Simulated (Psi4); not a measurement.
**GeClF (SMILES [F][Ge][Cl]) at wB97M-V/def2-TZVP**

What is the vertical singlet–triplet gap of GeClF at wB97M-V/def2-TZVP? 

The calculation is run with Psi4 1.11.

1 further run of the same task is left out (set aside as unsound or not needed). Runs told in other sessions of the task aren't counted.

### 1 Starting point

GeClF has 3 atoms, charge 0, and is taken as a singlet. SMILES: `[F][Ge][Cl]`. Geometry: relaxed at PBE0-D4/def2-TZVP.

Bond lengths: F1–Ge2 1.748 Å, Ge2–Cl3 2.180 Å. Angles: F1–Ge2–Cl3 98.3°.

### 2 The energy at wB97M-V/def2-TZVP

Input file clfge.xyz:

```xyz
3
ClFGe
F      0.110400     1.418700     0.206200
Ge    -0.762800     0.035600    -0.410300
Cl     0.641600    -1.519100     0.191000
```

Input file calc.py:

```python
import psi4

psi4.set_memory(2200000000)
psi4.set_num_threads(1)
psi4.set_output_file('output.dat', False)

with open('clfge.xyz') as f:
    atoms = ''.join(f.readlines()[2:])
mol = psi4.geometry('0 1\n' + atoms + 'symmetry c1\nno_reorient\nno_com')

psi4.set_options({
    'basis': 'def2-TZVP',
    'reference': 'rks',
    'puream': True,
    'e_convergence': 1e-09,
    'd_convergence': 1e-08,
    'scf_type': 'pk',
    'dft_radial_points': 99,
    'dft_spherical_points': 590,
})

E = psi4.energy("wb97m-v", molecule=mol)
print(f'wb97m-v energy: {E:.10f} Eh')
```

Run with:

```console
python calc.py
```

output.dat:

```text
[...]
  Running in c1 symmetry.
[...]
  Nuclear repulsion =  246.377351934708969
[...]
  Multiplicity = 1
[...]
  Nalpha       = 29
  Nbeta        = 29
[...]
    Number of basis functions: 116
[...]
   @RKS iter   1: -2635.73795300847132   -2.63270e+00   2.49947e-02 ADIIS/DIIS
[...]
   @RKS iter  13: -2637.03524950247765   -2.27374e-12   5.02429e-09 DIIS
[...]
    Orbital Energies [Eh]
    ---------------------
    Doubly Occupied:
       1A   -399.399715     2A   -101.863848     3A    -50.124109
       4A    -44.529541     5A    -44.527762     6A    -44.526809
       7A    -24.882946     8A     -9.637436     9A     -7.338561
      10A     -7.336101    11A     -7.334780    12A     -6.458214
      13A     -4.596781    14A     -4.591379    15A     -4.587960
      16A     -1.398947    17A     -1.388353    18A     -1.388286
      19A     -1.385577    20A     -1.381187    21A     -1.280348
      22A     -0.939096    23A     -0.653711    24A     -0.539770
      25A     -0.533244    26A     -0.518508    27A     -0.435439
      28A     -0.428610    29A     -0.388174
[...]
  @RKS Final Energy: -2637.03524950247765
   => Energetics <=
    Nuclear Repulsion Energy =            246.3773519347089689
    One-Electron Energy =               -4160.6513990775802085
    Two-Electron Energy =                1369.6269745621025322
    DFT Exchange-Correlation Energy =     -92.6309230152621410
    Empirical Dispersion Energy =           0.0000000000000000
    VV10 Nonlocal Energy =                  0.2427460935529427
    Total Energy =                      -2637.0352495024776545
[...]
 Multipole Moments:
 ------------------------------------------------------------------------------------
     Multipole            Electronic (a.u.)      Nuclear  (a.u.)        Total (a.u.)
 ------------------------------------------------------------------------------------
 L = 1.  Multiply by 2.5417464519 to convert [e a0] to [Debye]
 Dipole X            :         22.8316806          -23.6382062           -0.8065256
 Dipole Y            :         22.4580655          -22.5202442           -0.0621787
 Dipole Z            :         14.7245208          -15.1684537           -0.4439329
 Magnitude           :                                                    0.9227275
[...]
```

Standard output:

```text
wb97m-v energy: -2637.0352495025 Eh
```

Run time: 29 s. Hardware: 1 thread of Intel Xeon 6975P-C (Granite Rapids), shared host; peak memory 0.93 GiB.

### 3 The triplet, same level

Input file input.in:

```
memory 2200 mb

molecule system {
  0 3
  F      0.110400     1.418700     0.206200
  Ge    -0.762800     0.035600    -0.410300
  Cl     0.641600    -1.519100     0.191000
  symmetry c1
  no_reorient
  no_com
}

set basis def2-TZVP
set reference uks
set puream true
set e_convergence 1e-09
set d_convergence 1e-08
set scf_type pk
set dft_radial_points 99
set dft_spherical_points 590
set maxiter 100

e, wfn = energy('wb97m-v', return_wfn=True)
```

Run with:

```console
psi4 input.in input.out -n 1
```

input.out:

```text
[...]
  Running in c1 symmetry.
[...]
  Nuclear repulsion =  246.377351934708969
[...]
  Multiplicity = 3
[...]
  Nalpha       = 30
  Nbeta        = 28
[...]
    Number of basis functions: 116
[...]
   @UKS iter   1: -2635.31144106166539   -2.20619e+00   2.59885e-02 DIIS/ADIIS
[...]
   @UKS iter  17: -2636.91302221727301   -3.41061e-11   9.60811e-09 DIIS
[...]
   @S^2 Observed:                2.004747534E+00
[...]
    Orbital Energies [Eh]
    ---------------------
    Alpha Occupied:
       1A   -399.406341     2A   -101.895992     3A    -50.130490
       4A    -44.535570     5A    -44.535429     6A    -44.534444
       7A    -24.898240     8A     -9.667458     9A     -7.374033
      10A     -7.364313    11A     -7.364086    12A     -6.465527
      13A     -4.601987    14A     -4.599399    15A     -4.598209
      16A     -1.409294    17A     -1.395137    18A     -1.394440
      19A     -1.393533    20A     -1.391545    21A     -1.293571
      22A     -0.964430    23A     -0.678690    24A     -0.558035
      25A     -0.547988    26A     -0.539567    27A     -0.459355
      28A     -0.450232    29A     -0.433203    30A     -0.268837
    Alpha Virtual:
[...]
  @UKS Final Energy: -2636.91302221727301
   => Energetics <=
    Nuclear Repulsion Energy =            246.3773519347089689
    One-Electron Energy =               -4159.8727053505936055
    Two-Electron Energy =                1368.9442455019755016
    DFT Exchange-Correlation Energy =     -92.6043570491750074
    Empirical Dispersion Energy =           0.0000000000000000
    VV10 Nonlocal Energy =                  0.2424427458107253
    Total Energy =                      -2636.9130222172730100
  UHF NO Occupations:
  HONO-2 :   28  A 1.9986311
  HONO-1 :   29  A 1.0000000
[...]
 Multipole Moments:
 ------------------------------------------------------------------------------------
     Multipole            Electronic (a.u.)      Nuclear  (a.u.)        Total (a.u.)
 ------------------------------------------------------------------------------------
 L = 1.  Multiply by 2.5417464519 to convert [e a0] to [Debye]
 Dipole X            :         22.9242023          -23.6382062           -0.7140038
 Dipole Y            :         22.2997902          -22.5202442           -0.2204540
 Dipole Z            :         14.7583671          -15.1684537           -0.4100866
 Magnitude           :                                                    0.8523922
[...]
```

Wall time 46 s (1 thread of Intel Xeon 6975P-C (Granite Rapids), shared host); peak memory 0.93 GiB.

### 4 Outcome

Level: wB97M-V/def2-TZVP.

| quantity | value |
| --- | --- |
| singlet: total energy | -2637.03525 Eh |
| singlet: dipole moment | 2.35 D |
| singlet: HOMO energy | -10.56 eV |
| singlet: LUMO energy | -0.84 eV |
| singlet: HOMO–LUMO gap | 9.72 eV |
| triplet: total energy | -2636.91302 Eh |
| triplet: dipole moment | 2.17 D |
| triplet: HOMO energy (highest over α and β) | -7.32 eV |
| triplet: LUMO energy (lowest over α and β) | -4.18 eV |
| triplet: ⟨S²⟩ | 2.005 |
| vertical energy of the triplet above the singlet | 3.326 eV |

**Reading.** At this shape the triplet lies 3.33 eV (77 kcal/mol) above the singlet.
